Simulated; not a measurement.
# PtWS3: a series of runs

Runs on PtWS3, each read by itself: gap and moments.

Computed with an electronic-structure code (DFT PBE, scalar-relativistic, plane waves, PAW, unless a step's input says otherwise).

## Step 1: The system as given

It takes space group P-6m2 (No. 187, hexagonal). The conventional cell has a = 4.404 Å, b = 4.404 Å, c = 5.919 Å, α = 90.00°, β = 90.00°, γ = 120.00°. Pt (site symmetry -6m2) is surrounded by 6 S at 2.75 Å. W (site symmetry -6m2) is surrounded by 3 S at 2.54 Å. S (site symmetry 3m) is surrounded by 2 S at 1.92 to 2.08 Å and 3 Pt at 2.75 Å. S (site symmetry -6m2) is surrounded by 2 S at 1.92 Å and 3 W at 2.54 Å.

Structure file:

```
CELL_PARAMETERS angstrom
4.40432 0.00000 0.00000
-2.20216 3.81426 0.00000
0.00000 0.00000 5.91851
ATOMIC_POSITIONS crystal
Pt 0.33333 0.66667 0.50000
W 0.00000 0.00000 0.00000
S 0.66667 0.33333 0.67591
S 0.66667 0.33333 0.32409
S 0.66667 0.33333 0.00000
```

## Step 2: Random cell by space group and Wyckoff sites (P-6m2, No. 187)

File input.yaml:

```yaml
crystal:
  lattice:
    - [4.40432387, 0.0, 0.0]
    - [-2.20216193, 3.81425636, 0.0]
    - [0.0, 0.0, 5.91850902]
  atoms:
    - { symbol: Pt, position: [0.33333333, 0.66666667, 0.5], spin: 1.0 }
    - { symbol: W, position: [0.0, 0.0, 0.0] }
    - { symbol: S, position: [0.66666667, 0.33333333, 0.67591442] }
    - { symbol: S, position: [0.66666667, 0.33333333, 0.32408558] }
    - { symbol: S, position: [0.66666667, 0.33333333, 0.0] }
basis:
  ecutwfc: 420
kpoints:
  mp_grid: { grid: [6, 6, 4] }
hamiltonian:
  xc: pbe
scf:
  occupations: { method: gaussian, width: 0.1 }
  lower_state_search: "off"
output:
  forces: true
  stress: true
  eigenvalues: true
  populations: true
magnetization:
  spin_polarized: true
```

On the command line:

```sh
$ dft run input.yaml --threads 1 --pin off --max-ram 2560MiB --backend cpu --events-out ev --progress --plain --runs-dir out
```

The program printed:

```text
Warning: RAYON_NUM_THREADS=1 ignored (pool sized by the plan → 1); use --threads N
Engine: dft, x86_64-unknown-linux-gnu
Pseudopotentials: kind: paw
Pseudopotential: Pt, paw, valence charge 18, recommended cutoff 420 eV (normal), Pt.paw
Pseudopotential: W, paw, valence charge 14, recommended cutoff 420 eV (normal), W.paw
Pseudopotential: S, paw, valence charge 6, recommended cutoff 420 eV (normal), S.paw
Functional definition: PBE
  parameter kappa = 0.804
  parameter beta = 0.06672455060314922
  exchange = pbe_x(kappa = kappa, mu = beta*pi^2/3)
  correlation = pbe_c(beta = beta)
Crystal: 5 atoms, lattice volume = 99.426 Å³
Basis set: ecut = 420 eV, 1921 PW (Γ), exchange–correlation on 60×60×80 points (8 copies of the dense FFT grid, shifted against one another)
Bands: 31, of which v1, the nominal top of the filled ones, is band 25 counted from 1 (24 counted from 0)
Symmetry: 12 space group operations
Space group: P-6m2 (ITA 187), of the structure as read, at distance tolerance 4.6e-5 Å
Magnetic group: BNS 187.209 (UNI 1439), of the structure as read, at distance tolerance 4.6e-5 Å
k-points: 21 of 144 (time reversal used)
Non-local potential: Pt, projectors of the file, l = 0: 3, l = 1: 2, l = 2: 2, l = 3: 1
Non-local potential: W, projectors of the file, l = 0: 3, l = 1: 2, l = 2: 2, l = 3: 1
Non-local potential: S, projectors of the file, l = 0: 2, l = 1: 2, l = 2: 2
PAW form: soft (Blöchl's): semilocal exchange-correlation on the pseudo side does not see the compensation charge
PAW one-centre angular grid: Pt, 590 points (default); XC on 64 Gauss nodes
PAW one-centre angular grid: W, 590 points (default); XC on 64 Gauss nodes
PAW one-centre angular grid: S, 110 points (default); XC on 64 Gauss nodes
Initial density: superposition of atomic densities (chi_scale 0.1, normalization cell)
Starting moments: Σ|m| = 1 μB on 1 of 5 sites
Initial wavefunctions: pseudopotential atomic-orbital guess
Functional: x = pbe(κ = 0.804, μ = 0.2195149727645171), c = pbe(β = 0.06672455060314922)
SCF iter   1: F=—  HF=-25605.277187 eV  |F-HF|=—  |Δ(HF+E_count)|=         —  Δρ=3.16e-2 (↑3.16e-2 ↓1.86e-2)  dr2=2.03e0  dr2_m=2.88e-1  M=0.327 μB ∫|m|=0.415 μB  β_m=0.30  ethr=3.10e-3  ⟨swp⟩=5.8  Hψ=5499  notcnv=0
preconditioner: auto → Kerker (q_TF=auto, 2.433 Å⁻¹)  [metal: Δε(μ)=0.003 eV  Ē_g=7.059 eV  σ=0.100 eV  W_gap=0.01  n_scr=22 (ndim 8)  ℏωp=21.7 eV  f_vac=0.005  D(μ)=6.36/eV (n_scr^D=60)]
spin=Collinear: Kerker preconditioning applied to the charge; magnetization (m = ρ↑ − ρ↓) channel mixes plain (no charge-response kernel on spin).
SCF iter   2: F=—  HF=-25605.063269 eV  |F-HF|=—  |Δ(HF+E_count)|=   2.14e-1  Δρ=2.02e-2 (↑2.02e-2 ↓1.54e-2)  dr2=4.08e-1  dr2_m=1.87e-1  M=0.232 μB ∫|m|=0.311 μB  β_m=0.30  ethr=3.10e-3  ⟨swp⟩=2.0  Hψ=1787  notcnv=0  defer=4
SCF iter   3: F=—  HF=-25605.049548 eV  |F-HF|=—  |Δ(HF+E_count)|=   1.37e-2  Δρ=1.33e-2 (↑1.22e-2 ↓1.33e-2)  dr2=8.58e-2  dr2_m=1.16e-1  M=0.171 μB ∫|m|=0.244 μB  β_m=0.30  ethr=8.17e-4  ⟨swp⟩=2.1  Hψ=1684  notcnv=0  defer=20
SCF iter   4: F=—  HF=-25605.065671 eV  |F-HF|=—  |Δ(HF+E_count)|=   1.61e-2  Δρ=9.29e-3 (↑8.50e-3 ↓9.29e-3)  dr2=6.57e-2  dr2_m=6.81e-2  M=0.130 μB ∫|m|=0.211 μB  β_m=0.30  ethr=1.72e-4  ⟨swp⟩=2.2  Hψ=2140  notcnv=0  defer=20
SCF iter   5: F=—  HF=-25605.072640 eV  |F-HF|=—  |Δ(HF+E_count)|=   6.97e-3  Δρ=6.99e-3 (↑6.54e-3 ↓6.99e-3)  dr2=2.80e-2  dr2_m=3.99e-2  M=0.095 μB ∫|m|=0.186 μB  β_m=0.30  ethr=1.31e-4  ⟨swp⟩=1.0  Hψ=1390  notcnv=0  defer=20
SCF iter   6: F=—  HF=-25605.077193 eV  |F-HF|=—  |Δ(HF+E_count)|=   4.55e-3  Δρ=5.35e-3 (↑5.35e-3 ↓4.87e-3)  dr2=2.84e-3  dr2_m=2.34e-2  M=0.064 μB ∫|m|=0.169 μB  β_m=0.30  ethr=5.60e-5  ⟨swp⟩=1.1  Hψ=1292  notcnv=0  defer=20
SCF iter   7: F=—  HF=-25605.080509 eV  |F-HF|=—  |Δ(HF+E_count)|=   3.32e-3  Δρ=4.11e-3 (↑3.85e-3 ↓4.11e-3)  dr2=7.60e-4  dr2_m=1.43e-2  M=0.034 μB ∫|m|=0.155 μB  β_m=0.30  ethr=5.69e-6  ⟨swp⟩=1.8  Hψ=1602  notcnv=0  defer=20
Mixer restart at iter 7: flushing history
spin-set hold released at iteration 7 (site moments contracting): the magnetisation degrees of freedom join the quasi-Newton model from the next iteration; the mixer history was flushed
SCF iter   8: F=—  HF=-25605.082640 eV  |F-HF|=—  |Δ(HF+E_count)|=   2.13e-3  Δρ=3.18e-3 (↑3.05e-3 ↓3.18e-3)  dr2=3.86e-4  dr2_m=8.80e-3  M=0.007 μB ∫|m|=0.149 μB  β_m=0.65  ethr=1.52e-6  ⟨swp⟩=1.5  Hψ=1436  notcnv=0  defer=20
SCF iter   9: F=—  HF=-25605.087342 eV  |F-HF|=—  |Δ(HF+E_count)|=   4.70e-3  Δρ=1.50e-3 (↑7.41e-4 ↓1.50e-3)  dr2=4.88e-3  dr2_m=8.87e-4  M=-0.130 μB ∫|m|=0.174 μB  β_m=0.64  ethr=7.73e-7  ⟨swp⟩=2.0  Hψ=2370  notcnv=0  defer=20
[... 5 lines left out ...]
SCF iter  15: F=—  HF=-25605.086106 eV  |F-HF|=—  |Δ(HF+E_count)|=   5.93e-6  Δρ=2.09e-5 (↑1.77e-5 ↓2.09e-5)  dr2=1.12e-6  dr2_m=2.67e-7  M=0.003 μB ∫|m|=0.003 μB  β_m=0.99  ethr=1.95e-8  ⟨swp⟩=2.0  Hψ=2113  notcnv=0  defer=20
iter 16 did not close the SCF: its close was put off for a magnetic moment that had not settled (scf_convergence_deferred on its scf_iter line)
SCF iter  16: F=-25605.086106 eV  HF=-25605.086106 eV  |F-HF|=7.59e-8  |Δ(HF+E_count)|=   2.49e-7  Δρ=1.03e-5 (↑8.27e-6 ↓1.03e-5)  dr2=3.53e-8  dr2_m=7.37e-8  M=0.001 μB ∫|m|=0.002 μB  β_m=1.00  ethr=2.00e-10  ⟨swp⟩=5.9  Hψ=5899  notcnv=0
iter 17 did not close the SCF: its close was put off for a magnetic moment that had not settled (scf_convergence_deferred on its scf_iter line)
SCF iter  17: F=-25605.086106 eV  HF=-25605.086106 eV  |F-HF|=3.21e-9  |Δ(HF+E_count)|=  2.47e-10  Δρ=2.42e-6 (↑2.42e-6 ↓2.22e-6)  dr2=6.33e-9  dr2_m=4.25e-9  M=0.000 μB ∫|m|=0.000 μB  β_m=1.00  ethr=7.07e-11  ⟨swp⟩=2.0  Hψ=4385  notcnv=0
iter 18 did not close the SCF: its close was put off for a magnetic moment that had not settled (scf_convergence_deferred on its scf_iter line)
SCF iter  18: F=-25605.086106 eV  HF=-25605.086106 eV  |F-HF|=1.14e-9  |Δ(HF+E_count)|=   1.81e-8  Δρ=1.91e-6 (↑1.84e-6 ↓1.91e-6)  dr2=2.67e-9  dr2_m=2.96e-9  M=-0.000 μB ∫|m|=0.000 μB  β_m=1.00  ethr=1.27e-11  ⟨swp⟩=1.9  Hψ=4062  notcnv=0
iter 19 did not close the SCF: its close was put off for a magnetic moment that had not settled (scf_convergence_deferred on its scf_iter line)
SCF iter  19: F=-25605.086106 eV  HF=-25605.086106 eV  |F-HF|=2.66e-10  |Δ(HF+E_count)|=   1.36e-9  Δρ=7.68e-7 (↑5.68e-7 ↓7.68e-7)  dr2=3.01e-10  dr2_m=3.85e-10  M=-0.000 μB ∫|m|=0.000 μB  β_m=1.00  ethr=5.35e-12  ⟨swp⟩=1.1  Hψ=3647  notcnv=0
SCF iter  20: F=-25605.086106 eV  HF=-25605.086106 eV  |F-HF|=3.64e-12  |Δ(HF+E_count)|=  1.09e-11  Δρ=1.20e-7 (↑1.20e-7 ↓9.65e-8)  dr2=2.70e-11  dr2_m=8.09e-12  M=-0.000 μB ∫|m|=0.000 μB  ethr=1.00e-12  ⟨swp⟩=1.0  Hψ=3802  notcnv=0
WARN: the starting moments were not kept: the SCF closed with an absolute magnetisation of 1.4e-5 μB, where they sum to 1 μB in size (1 site). That is at most 0.1 of that sum. Measured as dr2_m measures the in/out step, that magnetisation stands 3.4e-11 eV from none, at or under the dr2_threshold of 1.0e-7 eV: it is no larger than a step whose dr2_m would equal this threshold. The system may hold no moment; this SCF shows only that its start led to no more than that. To try another start: raise the starting moments (crystal.atoms[].spin, magnetization.per_species, magnetization.initial_magnetization, or on a non-collinear deck that types none of these the spinor_matrix: blocks that start its atoms; where the total moment is fixed, keep their sum and leave initial_magnetization as it is; typed ones take the place of any that the run laid by itself, positive ones on a crystal's lanthanoids without a Hubbard term where scf.initial_density.shell_occupations: [] is typed) or, if the notice of its spin-set hold's release reads "site moments contracting" or "site moments show no strong build", lengthen the hold (scf.mixing.spin_hold: { on: { confirm: 4 } }). Each may lead to a state that holds a moment. A second SCF, from the converged charge density, with the starting moments and any scf.initial_density.shell_occupations laid on it anew, would have followed, and was not run: the deck does not ask for one (magnetization.retry_lost_moments is false, the default). To let it run, set magnetization.retry_lost_moments: true and run the deck again, where that key's refused combinations let it; where memory then withholds it, that run's warning says so.
The SCF converged. Along the directions that its mixing steps explored, a Ritz value of the dielectric operator 1 − χ₀K read negative at each of the last 4 readings (its real part and the size of its imaginary part sum to between -0.60 and -0.59).
SCF 1 converged in 20 iterations: F = -25605.086106 eV  dr2 = 2.70e-11
No search for a lower state was made along the close's negative reading: the deck asks for none (scf.lower_state_search: off) (following: asked_to_warn; scf.lower_state_search in the input reference).
SCF converged after 20 iterations
Magnetization: -0.0000 μB (25.0000 up, 25.0000 down)
Absolute magnetization: 0.0000 μB (∫|ρ↑−ρ↓|, with the PAW one-centre terms)
Spin contamination: 0.0000 ħ² per cell (⟨S²⟩ above its minimum at these occupations)
Per-site moments (μB) at R_I (Å): [(-2.85220043693847e-7, 1.1334385005822483), (-5.533320538498631e-6, 1.0489204987132013), (-6.287056013635736e-7, 0.7912176642487966), (-6.287056019727292e-7, 0.7912176642487968), (-5.2126236643779056e-8, 0.7912176642487966)]
Free energy (F): -25605.086106 eV
Harris-Foulkes:  -25605.086106 eV  (|F-HF|=3.64e-12)
Internal energy: -25605.049932 eV  (E = F + TS)
E sigma→0 (E₀):  -25605.068019 eV
Entropy (-TS):   -0.036174 eV (-7.235 meV/atom)
Fermi energy:    11.091836 eV
--- Per-component energies (eV) ---
  E_band       = -523.125427
  E_kinetic    = 1412.749545
  E_local      = -3878.135333  (includes V_loc(G=0)·N_el)
  E_nonlocal   = 293.495999
  E_hartree    = 1438.947988
  E_xc         = -815.604773
  E_vxc        = -798.236193  (∫ρ·V_xc dr)
  E_paw        = -19819.276671  (= ΣΔE_a)
  E_vpaw       = -430.895393  (= ΣTr[D̂ρ^β])
  E_aug_tail   = 0.000156  (compensation charges beyond the density's cutoff)
  E_ewald      = -4237.226843
  E_smearing   = -0.036174  (= −TS)
  E_closure    = -0.000000  (closes the sum)
  Σ components = -25605.086106   (vs F -25605.086106, Δ=0.00e0)
--- Forces (eV/Å), atoms counted from 1 ---
  atom   1  Pt     0.00000000     0.00000000     0.00000000
  atom   2  W      0.00000000    -0.00000000     0.00000000
  atom   3  S     -0.00000000    -0.00000000    -2.39289135
  atom   4  S     -0.00000000    -0.00000000     2.39289135
  atom   5  S     -0.00000000    -0.00000000     0.00000000
  max |Σ_I F_I| component: 4.81e-16 eV/Å
--- Stress (GPa, compression-positive) ---
      -18.348940       0.000000       0.000000
        0.000000     -18.348940       0.000000
        0.000000       0.000000      43.823547
  P = ⅓ Tr σ = 2.3752 GPa (23.752 kbar)
--- Band table (eV; the first three rows and the last of 42) ---
  k-point 0 ↑: bands = ["-86.4002", "-63.5235", "-40.6639", "-40.6639", "-40.6624", "-27.7445", "-27.7445", "-27.7294", "-7.5941", "-3.7393", "-3.2484", "3.7818", "3.7818", "6.6159", "6.6159", "7.0416", "7.2340", "7.3707", "7.3707", "8.1990", "9.2213", "9.2213", "9.5274", "11.0533", "11.0533", "11.9581", "11.9581", "12.0949", "13.1308", "13.1308", "13.5859"]
  k-point 1 ↑: bands = ["-86.4002", "-63.5235", "-40.6639", "-40.6639", "-40.6624", "-27.7445", "-27.7445", "-27.7294", "-7.3952", "-5.1156", "-1.4047", "3.9379", "3.9379", "4.0943", "5.7727", "5.7727", "8.1568", "8.1568", "8.4877", "9.4064", "9.5209", "9.5209", "9.7843", "10.9178", "10.9178", "11.5427", "11.5427", "11.5541", "13.1335", "13.5870", "13.5870"]
  k-point 2 ↑: bands = ["-86.4002", "-63.5235", "-40.6639", "-40.6639", "-40.6625", "-27.7445", "-27.7445", "-27.7294", "-7.0689", "-5.9094", "0.6059", "1.7242", "4.1846", "4.1846", "5.1846", "5.1846", "8.5172", "8.5172", "9.0880", "9.3937", "9.9218", "10.1074", "10.1074", "10.8574", "10.8574", "10.9628", "10.9628", "11.0674", "13.9740", "13.9740", "15.5594"]
  k-point 20 ↓: bands = ["-86.4002", "-63.5234", "-40.6647", "-40.6644", "-40.6623", "-27.7535", "-27.7495", "-27.7285", "-6.8580", "-5.7503", "0.6706", "1.8584", "3.5473", "4.3880", "4.4075", "5.2513", "7.8432", "8.5845", "8.8162", "9.2136", "9.3050", "9.5082", "10.7299", "10.8184", "10.9845", "11.0523", "11.2586", "12.8663", "13.4786", "14.4634", "14.6970"]
--- Löwdin populations: 5 sites ---
  site symbol       q [e]    m [muB]
     0     Pt     17.9289    -0.0000
     1      W     13.7447    -0.0000
     2      S      5.9503    -0.0000
     3      S      5.9503    -0.0000
     4      S      5.6487    -0.0000
  spilling = 0.015544 (of n_electrons = 50.000000)
```

Caution: the run may have ended on a state that is not the lowest.

It took 43 s on 1 thread of Intel Xeon at 2.50GHz (Skylake/Cascade Lake), shared host; peak memory 0.42 GiB.

[end of part 1 of 2]
